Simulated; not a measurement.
# CuI: a line through an energy map

Computed with an electronic-structure code (DFT PBE, scalar-relativistic, plane waves, PAW, unless a step's input says otherwise).

## 1. Starting point

The structure is cubic, space group F-43m (No. 216). Conventional cell: a = 6.078 Å, b = 6.078 Å, c = 6.078 Å, α = 90.00°, β = 90.00°, γ = 90.00°. Around Cu (site symmetry -43m) lie 4 I at 2.63 Å. I (site symmetry -43m) has 4 Cu at 2.63 Å as nearest neighbours.

As a file:

```xyz
2
Lattice="0.0000 3.0390 3.0390 3.0390 0.0000 3.0390 3.0390 3.0390 0.0000" Properties=species:S:1:pos:R:3 pbc="T T T"
Cu    4.5584    4.5584    4.5584
I     0.0000    0.0000    0.0000
```

It is the result of an earlier relaxation at this level (volume 28.07 Å³/atom; gap on the mesh: 1.10 eV).

## 2. What is varied

The energy is mapped over two homogeneous strains.

First coordinate, equal engineering shear yz, xz and xy: 7 values from −11.0 %. Second coordinate, equal normal strain along x, y and z: 7 values from −5.00 %.

Nothing else is relaxed (fractional coordinates fixed). Energies count from the relaxed crystal. Points are written as (first, second).

## 3. Grid point (−11.0 %, −5.00 %)

input.yaml reads:

```yaml
crystal:
  lattice:
    - [0.0, 3.0541562685, 3.0541562685]
    - [3.0541562685, 0.0, 3.0541562685]
    - [2.7198705078, 2.7198705078, 0.3342857607]
  atoms:
    - { symbol: Cu, position: [0.75, 0.75, 0.75] }
    - { symbol: I, position: [0.0, 0.0, 0.0] }
basis:
  ecutwfc: 520.0
kpoints:
  mp_grid: { grid: [8, 8, 8] }
hamiltonian:
  xc: pbe
scf:
  occupations: { method: gaussian, width: 0.05 }
output:
  forces: true
  stress: true
  eigenvalues: true
```

Started as:

```
dft run input.yaml --threads 1 --pin off --max-ram 2048MiB --backend cpu --events-out ev --progress --plain --runs-dir out
```

**Question.** How long does this run take on 1 thread of Arm Neoverse V1, shared host, and how much memory does it need?

About 9.9 s, with a peak of 0.4 GiB.
